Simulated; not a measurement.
# Hf5TiN6: properties of a relaxed candidate

This session takes a relaxed cell of Hf5TiN6 and sets out to get its elastic tensor and see how the gap depends on the level of theory.

Method: DFT PBE, scalar-relativistic, plane waves, PAW, unless a step names another level.

1 further run of the same task is left out (it didn't finish). Runs told in other sessions of the task aren't counted.

## (1) The system as given

The structure is hexagonal, space group P-6m2 (No. 187). The conventional cell has a = 3.129 Å, b = 3.129 Å, c = 16.206 Å, α = 90.00°, β = 90.00°, γ = 120.00°. Hf (site symmetry 3m) has 6 N at 2.25 to 2.28 Å in its first shell of neighbours. Hf (site symmetry -6m2) is surrounded by 6 N at 2.27 Å. Around Hf (site symmetry 3m) lie 6 N at 2.26 to 2.27 Å. Ti (site symmetry -6m2) is surrounded by 6 N at 2.21 Å. Around N (site symmetry 3m) lie 3 Ti at 2.21 Å and 3 Hf at 2.25 Å. N (site symmetry 3m) is surrounded by 6 Hf at 2.26 to 2.28 Å. N (site symmetry 3m) has 6 Hf at 2.27 Å in its first shell of neighbours.

Structure file:

```cif
data_structure
_symmetry_space_group_name_H-M 'P 1'
_symmetry_Int_Tables_number 1
_cell_length_a 3.1286
_cell_length_b 3.1286
_cell_length_c 16.2056
_cell_angle_alpha 90.000
_cell_angle_beta 90.000
_cell_angle_gamma 120.000
_cell_volume 137.37
loop_
_atom_site_label
_atom_site_type_symbol
_atom_site_fract_x
_atom_site_fract_y
_atom_site_fract_z
_atom_site_occupancy
Hf1 Hf 0.33333 0.66667 0.16144 1
Hf2 Hf 0.33333 0.66667 0.50000 1
Hf3 Hf 0.33333 0.66667 0.83856 1
Hf4 Hf 0.00000 0.00000 0.33077 1
Hf5 Hf 0.00000 0.00000 0.66923 1
Ti1 Ti 0.00000 0.00000 0.00000 1
N1 N 0.66667 0.33333 0.92143 1
N2 N 0.66667 0.33333 0.24682 1
N3 N 0.66667 0.33333 0.58438 1
N4 N 0.66667 0.33333 0.07857 1
N5 N 0.66667 0.33333 0.41562 1
N6 N 0.66667 0.33333 0.75318 1
```

The cell was relaxed beforehand at this level, from a generated guess; it is a trial structure. At a tolerance of 0.05 Å it has space group P-6m2 (No. 187); it has 11.45 Å³/atom, an uncorrected energy of -1.61 eV/atom over the elements and, on its mesh, gap none (metal).

## (2) Strained cells: the elastic tensor

input.yaml

```yaml
crystal:
  lattice:
    - [3.1278094057, 0.0, 0.0]
    - [-1.5639047029, 2.7087624036, 0.0]
    - [0.0, 0.0, 16.222940036]
  atoms:
    - { symbol: Hf, position: [0.3333333333, 0.6666666667, 0.1614738582] }
    - { symbol: Hf, position: [0.3333333333, 0.6666666667, 0.5] }
    - { symbol: Hf, position: [0.3333333333, 0.6666666667, 0.8385261418] }
    - { symbol: Hf, position: [0.0, 0.0, 0.3307938775] }
    - { symbol: Hf, position: [0.0, 0.0, 0.6692061225] }
    - { symbol: Ti, position: [0.0, 0.0, 0.0] }
    - { symbol: "N", position: [0.6666666667, 0.3333333333, 0.9214321654] }
    - { symbol: "N", position: [0.6666666667, 0.3333333333, 0.2468771906] }
    - { symbol: "N", position: [0.6666666667, 0.3333333333, 0.5843816327] }
    - { symbol: "N", position: [0.6666666667, 0.3333333333, 0.0785678346] }
    - { symbol: "N", position: [0.6666666667, 0.3333333333, 0.4156183673] }
    - { symbol: "N", position: [0.6666666667, 0.3333333333, 0.7531228094] }
basis:
  ecutwfc: 420
kpoints:
  mp_grid: { grid: [12, 12, 4] }
hamiltonian:
  xc: pbe
scf:
  occupations: { method: fermi_dirac, width: 0.15 }
output:
  forces: true
  stress: true
  eigenvalues: true
elastic:
  mode: relaxed_ion
  amplitude: 0.005
  stencil: two_point
```

Run with:

```bash
$ dft run input.yaml --threads 4 --pin off --max-ram 8192MiB --backend cpu --events-out ev --progress --plain --runs-dir out
```

The program printed:

```text
Warning: RAYON_NUM_THREADS=4 ignored (pool sized by the plan → 4); use --threads N
band count auto-derived: 110 (N_el = 172.0; filled up to band 86; 104 by the electrons, moments and atoms)
Engine: dft, x86_64-unknown-linux-gnu
Pseudopotentials: kind: paw
Pseudopotential: Hf, paw, valence charge 26, recommended cutoff 420 eV (normal), Hf.paw
Pseudopotential: Ti, paw, valence charge 12, recommended cutoff 420 eV (normal), Ti.paw
Pseudopotential: N, paw, valence charge 5, recommended cutoff 420 eV (normal), N.paw
Functional definition: PBE
  parameter kappa = 0.804
  parameter beta = 0.06672455060314922
  exchange = pbe_x(kappa = kappa, mu = beta*pi^2/3)
  correlation = pbe_c(beta = beta)
Crystal: 12 atoms, lattice volume = 137.449 Å³
Basis set: ecut = 420 eV, 2671 PW (Γ), exchange–correlation on 48×48×240 points (8 copies of the dense FFT grid, shifted against one another)
Bands: 110, of which v1, the nominal top of the filled ones, is band 86 counted from 1 (85 counted from 0)
Symmetry: 12 space group operations
Space group: P-6m2 (ITA 187), of the structure as read, at distance tolerance 5.2e-5 Å
k-points: 57 of 576 (time reversal used)
Non-local potential: Hf, projectors of the file, l = 0: 3, l = 1: 2, l = 2: 2, l = 3: 3
Non-local potential: Ti, projectors of the file, l = 0: 3, l = 1: 2, l = 2: 3, l = 3: 1
Non-local potential: N, projectors of the file, l = 0: 2, l = 1: 2, l = 2: 1
PAW form: soft (Blöchl's): semilocal exchange-correlation on the pseudo side does not see the compensation charge
PAW one-centre angular grid: Hf, 590 points (default); XC on 64 Gauss nodes
PAW one-centre angular grid: Ti, 590 points (default); XC on 64 Gauss nodes
PAW one-centre angular grid: N, 110 points (default); XC on 64 Gauss nodes
Initial density: superposition of atomic densities (neutral atoms: chi_scale 0, normalization atom), corrected by the library's trained network
Initial wavefunctions: pseudopotential atomic-orbital guess
Functional: x = pbe(κ = 0.804, μ = 0.2195149727645171), c = pbe(β = 0.06672455060314922)
SCF iter   1: F=—  HF=-83429.974703 eV  |F-HF|=—  |Δ(HF+E_count)|=         —  Δρ=8.00e-3  dr2=2.72e-1  ethr=1.77e-3  ⟨swp⟩=4.8  Hψ=18930  notcnv=0  defer=36
preconditioner: auto → Kerker (q_TF=auto, 2.832 Å⁻¹)  [metal: Δε(μ)=0.017 eV  Ē_g=18.528 eV  σ=0.150 eV  W_gap=0.03  n_scr=68 (ndim 8)  ℏωp=40.1 eV  f_vac=0.000  D(μ)=3.29/eV (n_scr^D=10)]
SCF iter   2: F=—  HF=-83429.960959 eV  |F-HF|=—  |Δ(HF+E_count)|=   1.37e-2  Δρ=4.08e-3  dr2=1.12e-1  ethr=1.58e-4  ⟨swp⟩=1.0  Hψ=7239  notcnv=0  defer=41
SCF iter   3: F=—  HF=-83429.955255 eV  |F-HF|=—  |Δ(HF+E_count)|=   5.70e-3  Δρ=7.38e-4  dr2=1.05e-2  ethr=6.50e-5  ⟨swp⟩=1.0  Hψ=6023  notcnv=0  defer=41
SCF iter   4: F=—  HF=-83429.955131 eV  |F-HF|=—  |Δ(HF+E_count)|=   1.24e-4  Δρ=5.80e-4  dr2=2.66e-3  ethr=6.12e-6  ⟨swp⟩=2.0  Hψ=7974  notcnv=0  defer=41
SCF iter   5: F=—  HF=-83429.954556 eV  |F-HF|=—  |Δ(HF+E_count)|=   5.74e-4  Δρ=3.24e-4  dr2=7.55e-4  ethr=1.55e-6  ⟨swp⟩=2.0  Hψ=8306  notcnv=0  defer=41
SCF iter   6: F=—  HF=-83429.954517 eV  |F-HF|=—  |Δ(HF+E_count)|=   3.96e-5  Δρ=1.03e-4  dr2=4.22e-5  ethr=4.39e-7  ⟨swp⟩=1.9  Hψ=6128  notcnv=0  defer=41
SCF iter   7: F=—  HF=-83429.954494 eV  |F-HF|=—  |Δ(HF+E_count)|=   2.28e-5  Δρ=5.46e-5  dr2=1.84e-5  ethr=2.45e-8  ⟨swp⟩=2.0  Hψ=10333  notcnv=0  defer=41
SCF iter   8: F=—  HF=-83429.954482 eV  |F-HF|=—  |Δ(HF+E_count)|=   1.14e-5  Δρ=2.08e-5  dr2=1.32e-6  ethr=1.07e-8  ⟨swp⟩=2.0  Hψ=9952  notcnv=0  defer=41
SCF iter   9: F=—  HF=-83429.954355 eV  |F-HF|=—  |Δ(HF+E_count)|=   1.27e-4  Δρ=9.40e-6  dr2=9.74e-8  ethr=7.65e-10  ⟨swp⟩=2.5  Hψ=10435  notcnv=0  defer=45
SCF iter  10: F=—  HF=-83429.954355 eV  |F-HF|=—  |Δ(HF+E_count)|=   2.45e-8  Δρ=3.28e-6  dr2=3.15e-8  ethr=5.66e-11  ⟨swp⟩=2.1  Hψ=10931  notcnv=0  defer=45
SCF iter  11: F=—  HF=-83429.954355 eV  |F-HF|=—  |Δ(HF+E_count)|=   4.60e-9  Δρ=8.48e-7  dr2=1.16e-9  ethr=1.83e-11  ⟨swp⟩=2.0  Hψ=8915  notcnv=0  defer=45
SCF iter  12: F=—  HF=-83429.954355 eV  |F-HF|=—  |Δ(HF+E_count)|=  8.73e-11  Δρ=5.77e-7  dr2=5.32e-10  ethr=6.76e-13 (applied; sched 1.00e-12)  ⟨swp⟩=3.0  Hψ=12777  notcnv=0  defer=81
SCF iter  13: F=—  HF=-83429.954355 eV  |F-HF|=—  |Δ(HF+E_count)|=  6.55e-10  Δρ=2.26e-7  dr2=8.64e-11  ethr=3.09e-13 (applied; sched 1.00e-12)  ⟨swp⟩=2.8  Hψ=11051  notcnv=0  defer=146
SCF iter  14: F=—  HF=-83429.954355 eV  |F-HF|=—  |Δ(HF+E_count)|=  1.46e-11  Δρ=6.50e-8  dr2=9.12e-12  ethr=5.03e-14 (applied; sched 1.00e-12)  ⟨swp⟩=2.0  Hψ=10924  notcnv=0  defer=225
SCF iter  15: F=—  HF=-83429.954355 eV  |F-HF|=—  |Δ(HF+E_count)|=    0.00e0  Δρ=1.90e-8  dr2=1.11e-12  ethr=5.30e-15 (applied; sched 1.00e-12)  ⟨swp⟩=2.1  Hψ=10908  notcnv=0  defer=248
SCF iter  16: F=—  HF=-83429.954355 eV  |F-HF|=—  |Δ(HF+E_count)|=    0.00e0  Δρ=1.08e-8  dr2=3.79e-13  ethr=6.46e-16 (applied; sched 1.00e-12)  ⟨swp⟩=2.1  Hψ=10931  notcnv=0  defer=248
SCF iter  17: F=—  HF=-83429.954355 eV  |F-HF|=—  |Δ(HF+E_count)|=    0.00e0  Δρ=3.97e-9  dr2=7.69e-14  ethr=1.00e-12  ⟨swp⟩=7.8  Hψ=28536  notcnv=0
SCF iter  18: F=-83429.954355 eV  HF=-83429.954355 eV  |F-HF|=4.37e-11  |Δ(HF+E_count)|=  1.46e-11  Δρ=1.92e-9  dr2=2.22e-14  ethr=1.00e-12  ⟨swp⟩=4.9  Hψ=20462  notcnv=0
SCF 1 converged in 18 iterations: F = -83429.954355 eV  dr2 = 2.22e-14
relax step   1: F+E_penalty+E_count = -83429.95435497 eV  Δ(F+E_penalty+E_count) = +0.000e0 eV  max|allowed force component| = 2.199e-4 eV/Å  Δτ_max = 0.0000 Å  (18 SCF iters, accepted)
[... from here on, the SCF cycles and remarks between the steps are left out ...]
relax step   2: F+E_penalty+E_count = -83429.95435497 eV  Δ(F+E_penalty+E_count) = -3.027e-9 eV  max|allowed force component| = 7.530e-5 eV/Å  Δτ_max = 0.0000 Å  (13 SCF iters, accepted)
relax step   3: F+E_penalty+E_count = -83429.95435497 eV  Δ(F+E_penalty+E_count) = -3.783e-10 eV  max|allowed force component| = 1.726e-5 eV/Å  Δτ_max = 0.0000 Å  (13 SCF iters, accepted)
relax step   1: F+E_penalty+E_count = -83429.94874895 eV  Δ(F+E_penalty+E_count) = +0.000e0 eV  max|allowed force component| = 2.385e-2 eV/Å  Δτ_max = 0.0000 Å  (15 SCF iters, accepted)
relax step   2: F+E_penalty+E_count = -83429.94880590 eV  Δ(F+E_penalty+E_count) = -5.695e-5 eV  max|allowed force component| = 1.497e-2 eV/Å  Δτ_max = 0.0014 Å  (14 SCF iters, accepted)
relax step   3: F+E_penalty+E_count = -83429.94882130 eV  Δ(F+E_penalty+E_count) = -1.540e-5 eV  max|allowed force component| = 5.928e-3 eV/Å  Δτ_max = 0.0011 Å  (13 SCF iters, accepted)
relax step   4: F+E_penalty+E_count = -83429.94882449 eV  Δ(F+E_penalty+E_count) = -3.193e-6 eV  max|allowed force component| = 3.722e-4 eV/Å  Δτ_max = 0.0009 Å  (11 SCF iters, accepted)
relax step   5: F+E_penalty+E_count = -83429.94882451 eV  Δ(F+E_penalty+E_count) = -1.412e-8 eV  max|allowed force component| = 1.149e-4 eV/Å  Δτ_max = 0.0000 Å  (9 SCF iters, accepted)
relax step   6: F+E_penalty+E_count = -83429.94882451 eV  Δ(F+E_penalty+E_count) = -1.193e-9 eV  max|allowed force component| = 3.468e-6 eV/Å  Δτ_max = 0.0000 Å  (12 SCF iters, accepted)
relax step   1: F+E_penalty+E_count = -83429.94889861 eV  Δ(F+E_penalty+E_count) = +0.000e0 eV  max|allowed force component| = 2.495e-2 eV/Å  Δτ_max = 0.0000 Å  (16 SCF iters, accepted)
relax step   2: F+E_penalty+E_count = -83429.94898229 eV  Δ(F+E_penalty+E_count) = -8.369e-5 eV  max|allowed force component| = 2.366e-3 eV/Å  Δτ_max = 0.0031 Å  (14 SCF iters, accepted)
relax step   3: F+E_penalty+E_count = -83429.94898258 eV  Δ(F+E_penalty+E_count) = -2.898e-7 eV  max|allowed force component| = 1.136e-3 eV/Å  Δτ_max = 0.0003 Å  (11 SCF iters, accepted)
relax step   4: F+E_penalty+E_count = -83429.94898284 eV  Δ(F+E_penalty+E_count) = -2.536e-7 eV  max|allowed force component| = 2.690e-4 eV/Å  Δτ_max = 0.0001 Å  (10 SCF iters, accepted)
relax step   5: F+E_penalty+E_count = -83429.94898284 eV  Δ(F+E_penalty+E_count) = -8.324e-9 eV  max|allowed force component| = 7.311e-6 eV/Å  Δτ_max = 0.0000 Å  (9 SCF iters, accepted)
relax step   1: F+E_penalty+E_count = -83429.94843286 eV  Δ(F+E_penalty+E_count) = +0.000e0 eV  max|allowed force component| = 5.989e-3 eV/Å  Δτ_max = 0.0000 Å  (17 SCF iters, accepted)
relax step   2: F+E_penalty+E_count = -83429.94843761 eV  Δ(F+E_penalty+E_count) = -4.747e-6 eV  max|allowed force component| = 2.647e-3 eV/Å  Δτ_max = 0.0007 Å  (12 SCF iters, accepted)
relax step   3: F+E_penalty+E_count = -83429.94843828 eV  Δ(F+E_penalty+E_count) = -6.687e-7 eV  max|allowed force component| = 2.593e-4 eV/Å  Δτ_max = 0.0002 Å  (11 SCF iters, accepted)
relax step   4: F+E_penalty+E_count = -83429.94843828 eV  Δ(F+E_penalty+E_count) = -4.758e-9 eV  max|allowed force component| = 6.617e-5 eV/Å  Δτ_max = 0.0000 Å  (9 SCF iters, accepted)
relax step   5: F+E_penalty+E_count = -83429.94843828 eV  Δ(F+E_penalty+E_count) = -2.328e-10 eV  max|allowed force component| = 3.520e-6 eV/Å  Δτ_max = 0.0000 Å  (12 SCF iters, accepted)
relax step   1: F+E_penalty+E_count = -83429.94860664 eV  Δ(F+E_penalty+E_count) = +0.000e0 eV  max|allowed force component| = 5.415e-3 eV/Å  Δτ_max = 0.0000 Å  (17 SCF iters, accepted)
relax step   2: F+E_penalty+E_count = -83429.94861143 eV  Δ(F+E_penalty+E_count) = -4.784e-6 eV  max|allowed force component| = 4.480e-4 eV/Å  Δτ_max = 0.0005 Å  (12 SCF iters, accepted)
relax step   3: F+E_penalty+E_count = -83429.94861145 eV  Δ(F+E_penalty+E_count) = -2.149e-8 eV  max|allowed force component| = 4.858e-5 eV/Å  Δτ_max = 0.0000 Å  (13 SCF iters, accepted)
iter 1 solved again at ethr=1.00e-12 eV; its pass at ethr=3.10e-3 eV (dr2=2.08e-10 eV) is discarded
SCF iter   1: F=—  HF=-83429.948637 eV  |F-HF|=—  |Δ(HF+E_count)|=         —  Δρ=5.68e-7  dr2=1.85e-10  ethr=1.00e-12  ⟨swp⟩=2.0  Hψ=23443  notcnv=0
SCF iter   2: F=—  HF=-83429.948611 eV  |F-HF|=—  |Δ(HF+E_count)|=   2.57e-5  Δρ=2.54e-7  dr2=2.94e-11  ethr=1.08e-13 (applied; sched 1.00e-12)  ⟨swp⟩=3.0  Hψ=15854  notcnv=0
SCF iter   3: F=—  HF=-83429.948611 eV  |F-HF|=—  |Δ(HF+E_count)|=  1.46e-11  Δρ=1.74e-7  dr2=1.44e-11  ethr=1.71e-14 (applied; sched 1.00e-12)  ⟨swp⟩=1.0  Hψ=6270  notcnv=0
SCF iter   4: F=—  HF=-83429.948611 eV  |F-HF|=—  |Δ(HF+E_count)|=    0.00e0  Δρ=9.00e-8  dr2=4.46e-12  ethr=8.40e-15 (applied; sched 1.00e-12)  ⟨swp⟩=2.0  Hψ=6596  notcnv=0
SCF iter   5: F=—  HF=-83429.948611 eV  |F-HF|=—  |Δ(HF+E_count)|=  2.91e-11  Δρ=7.13e-8  dr2=2.87e-12  ethr=2.59e-15 (applied; sched 1.00e-12)  ⟨swp⟩=1.0  Hψ=6270  notcnv=0
SCF iter   6: F=—  HF=-83429.948611 eV  |F-HF|=—  |Δ(HF+E_count)|=  2.91e-11  Δρ=5.72e-8  dr2=1.88e-12  ethr=1.67e-15 (applied; sched 1.00e-12)  ⟨swp⟩=1.0  Hψ=6270  notcnv=0
SCF iter   7: F=—  HF=-83429.948611 eV  |F-HF|=—  |Δ(HF+E_count)|=  2.91e-11  Δρ=5.18e-8  dr2=1.54e-12  ethr=1.09e-15 (applied; sched 1.00e-12)  ⟨swp⟩=1.0  Hψ=6271  notcnv=0
SCF iter   8: F=—  HF=-83429.948611 eV  |F-HF|=—  |Δ(HF+E_count)|=    0.00e0  Δρ=4.47e-8  dr2=1.15e-12  ethr=8.96e-16 (applied; sched 1.00e-12)  ⟨swp⟩=1.0  Hψ=6270  notcnv=0
SCF iter   9: F=—  HF=-83429.948611 eV  |F-HF|=—  |Δ(HF+E_count)|=  2.91e-11  Δρ=2.62e-8  dr2=3.92e-13  ethr=6.66e-16 (applied; sched 1.00e-12)  ⟨swp⟩=1.1  Hψ=6280  notcnv=0
iter 10 did not close the SCF: its close was put off for the readings that it lacked (scf_convergence_deferred on its scf_iter line)
SCF iter  10: F=-83429.948611 eV  HF=-83429.948611 eV  |F-HF|=1.46e-11  |Δ(HF+E_count)|=    0.00e0  Δρ=4.73e-10  dr2=2.49e-16  ethr=2.28e-16 (applied; sched 1.00e-12)  ⟨swp⟩=2.0  Hψ=9721  notcnv=0
iter 11 did not close the SCF: its close was put off for the readings that it lacked (scf_convergence_deferred on its scf_iter line)
SCF iter  11: F=-83429.948611 eV  HF=-83429.948611 eV  |F-HF|=1.46e-11  |Δ(HF+E_count)|=  2.91e-11  Δρ=3.41e-10  dr2=1.58e-16  ethr=5.81e-17 (applied; sched 1.00e-12)  ⟨swp⟩=1.1  Hψ=6274  notcnv=0
iter 12 did not close the SCF: its close was put off for the readings that it lacked (scf_convergence_deferred on its scf_iter line)
SCF iter  12: F=-83429.948611 eV  HF=-83429.948611 eV  |F-HF|=1.46e-11  |Δ(HF+E_count)|=  1.46e-11  Δρ=1.47e-10  dr2=5.18e-17  ethr=5.81e-17 (applied; sched 1.00e-12)  ⟨swp⟩=1.0  Hψ=6270  notcnv=0
iter 13 did not close the SCF: its close was put off for the readings that it lacked (scf_convergence_deferred on its scf_iter line)
SCF iter  13: F=-83429.948611 eV  HF=-83429.948611 eV  |F-HF|=1.46e-11  |Δ(HF+E_count)|=    0.00e0  Δρ=5.66e-11  dr2=8.88e-18  ethr=5.81e-17 (applied; sched 1.00e-12)  ⟨swp⟩=1.0  Hψ=6270  notcnv=0
SCF iter  14: F=-83429.948611 eV  HF=-83429.948611 eV  |F-HF|=0.00e0  |Δ(HF+E_count)|=  1.46e-11  Δρ=2.85e-11  dr2=2.76e-18  ethr=1.00e-12  ⟨swp⟩=1.0  Hψ=12770  notcnv=0
SCF 27 converged in 14 iterations: F = -83429.948611 eV  dr2 = 2.76e-18
Crystal: 12 atoms, lattice volume = 137.448 Å³
Basis set: ecut = 420 eV, 2683 PW (Γ), exchange–correlation on 48×48×240 points (8 copies of the dense FFT grid, shifted against one another)
Symmetry: 2 space group operations
k-points: 164 of 576 (time reversal used)
iter 1 solved again at ethr=4.48e-5 eV; its pass at ethr=3.10e-3 eV (dr2=7.70e-2 eV) is discarded
SCF iter   1: F=—  HF=-83429.993803 eV  |F-HF|=—  |Δ(HF+E_count)|=         —  Δρ=1.07e-2  dr2=7.75e-2  ethr=4.48e-5  ⟨swp⟩=1.9  Hψ=75249  notcnv=0
preconditioner: auto → Kerker (q_TF=auto, 2.832 Å⁻¹)  [metal: Δε(μ)=0.017 eV  Ē_g=18.533 eV  σ=0.150 eV  W_gap=0.03  n_scr=68 (ndim 8)  ℏωp=40.1 eV  f_vac=0.000  D(μ)=3.28/eV (n_scr^D=10)]
SCF iter   2: F=—  HF=-83429.966401 eV  |F-HF|=—  |Δ(HF+E_count)|=   2.74e-2  Δρ=5.86e-3  dr2=2.67e-2  ethr=4.48e-5  ⟨swp⟩=1.0  Hψ=18040  notcnv=0
SCF iter   3: F=—  HF=-83429.953321 eV  |F-HF|=—  |Δ(HF+E_count)|=   1.31e-2  Δρ=7.20e-4  dr2=4.44e-4  ethr=1.55e-5  ⟨swp⟩=2.0  Hψ=31226  notcnv=0
SCF iter   4: F=—  HF=-83429.953415 eV  |F-HF|=—  |Δ(HF+E_count)|=   9.38e-5  Δρ=2.59e-4  dr2=7.18e-5  ethr=2.58e-7  ⟨swp⟩=2.0  Hψ=32192  notcnv=0
SCF iter   5: F=—  HF=-83429.953264 eV  |F-HF|=—  |Δ(HF+E_count)|=   1.50e-4  Δρ=1.04e-4  dr2=1.04e-5  ethr=4.18e-8  ⟨swp⟩=2.6  Hψ=32834  notcnv=0
SCF iter   6: F=—  HF=-83429.953109 eV  |F-HF|=—  |Δ(HF+E_count)|=   1.56e-4  Δρ=3.10e-5  dr2=1.03e-6  ethr=6.06e-9  ⟨swp⟩=2.0  Hψ=32170  notcnv=0
SCF iter   7: F=—  HF=-83429.953109 eV  |F-HF|=—  |Δ(HF+E_count)|=   1.66e-7  Δρ=7.06e-6  dr2=5.21e-8  ethr=5.97e-10  ⟨swp⟩=2.0  Hψ=27038  notcnv=0
SCF iter   8: F=—  HF=-83429.953109 eV  |F-HF|=—  |Δ(HF+E_count)|=   2.70e-8  Δρ=3.28e-6  dr2=1.42e-8  ethr=3.03e-11  ⟨swp⟩=2.5  Hψ=32581  notcnv=0
SCF iter   9: F=—  HF=-83429.953109 eV  |F-HF|=—  |Δ(HF+E_count)|=   2.16e-8  Δρ=9.50e-7  dr2=9.18e-10  ethr=8.25e-12  ⟨swp⟩=3.0  Hψ=35202  notcnv=0
SCF iter  10: F=—  HF=-83429.953109 eV  |F-HF|=—  |Δ(HF+E_count)|=  3.64e-10  Δρ=1.68e-7  dr2=2.28e-11  ethr=5.34e-13 (applied; sched 1.00e-12)  ⟨swp⟩=2.0  Hψ=32077  notcnv=0
SCF iter  11: F=—  HF=-83429.953109 eV  |F-HF|=—  |Δ(HF+E_count)|=  2.91e-11  Δρ=4.38e-8  dr2=2.22e-12  ethr=1.33e-14 (applied; sched 1.00e-12)  ⟨swp⟩=2.0  Hψ=32196  notcnv=0
SCF iter  12: F=—  HF=-83429.953109 eV  |F-HF|=—  |Δ(HF+E_count)|=  2.91e-11  Δρ=2.58e-8  dr2=7.46e-13  ethr=1.29e-15 (applied; sched 1.00e-12)  ⟨swp⟩=3.0  Hψ=35644  notcnv=0  defer=1
Step cancelled. What follows is not a result of the run: it is the report of the last solve that finished, which converged after 14 SCF iterations.
Free energy (F): -83429.948611 eV
Harris-Foulkes:  -83429.948611 eV  (|F-HF|=0.00e0)
Internal energy: -83429.698746 eV  (E = F + TS)
E sigma→0 (E₀):  -83429.823679 eV
Entropy (-TS):   -0.249865 eV (-20.822 meV/atom)
Fermi energy:    21.781430 eV
--- Per-component energies (eV) ---
  E_band       = 650.980664
  E_kinetic    = 3181.638989
  E_local      = -27930.495863  (includes V_loc(G=0)·N_el)
  E_nonlocal   = -5940.833446
  E_hartree    = 13214.194150
  E_xc         = -1965.718430
  E_vxc        = -1922.437137  (∫ρ·V_xc dr)
  E_paw        = -36446.824561  (= ΣΔE_a)
  E_vpaw       = 6834.719108  (= ΣTr[D̂ρ^β])
  E_aug_tail   = 0.000712  (compensation charges beyond the density's cutoff)
  E_ewald      = -27541.660297
  E_smearing   = -0.249865  (= −TS)
  E_closure    = -0.000000  (closes the sum)
  Σ components = -83429.948611   (vs F -83429.948611, Δ=0.00e0)
--- Forces (eV/Å), atoms counted from 1 ---
  atom   1  Hf     0.00000000    -0.00000000    -0.00004175
  atom   2  Hf     0.00000000     0.00000000     0.00000000
  atom   3  Hf     0.00000000    -0.00000000     0.00004175
  atom   4  Hf    -0.00000000     0.00000000    -0.00002555
  atom   5  Hf    -0.00000000     0.00000000     0.00002555
  atom   6  Ti    -0.00000000     0.00000000     0.00000000
  atom   7  N      0.00000000     0.00000000    -0.00001695
  atom   8  N      0.00000000    -0.00000000     0.00004858
  atom   9  N     -0.00000000     0.00000000    -0.00004641
  atom  10  N      0.00000000     0.00000000     0.00001695
  atom  11  N     -0.00000000     0.00000000     0.00004641
  atom  12  N      0.00000000    -0.00000000    -0.00004858
  max |Σ_I F_I| component: 8.04e-17 eV/Å
--- Stress (GPa, compression-positive) ---
       -0.576023      -0.000000      -0.000000
       -0.000000      -0.576023      -0.000000
       -0.000000      -0.000000      -2.650392
  P = ⅓ Tr σ = -1.2675 GPa (-12.675 kbar)
End of that report.
Error: SIGTERM received: cancelled by the caller after 12 completed SCF iterations
```

Wall time 19 min (4 threads of Intel Xeon Platinum 8259CL at 2.50GHz (Skylake/Cascade Lake), shared host).

It was stopped at the time limit.

(Continued in part 2 of 2.)
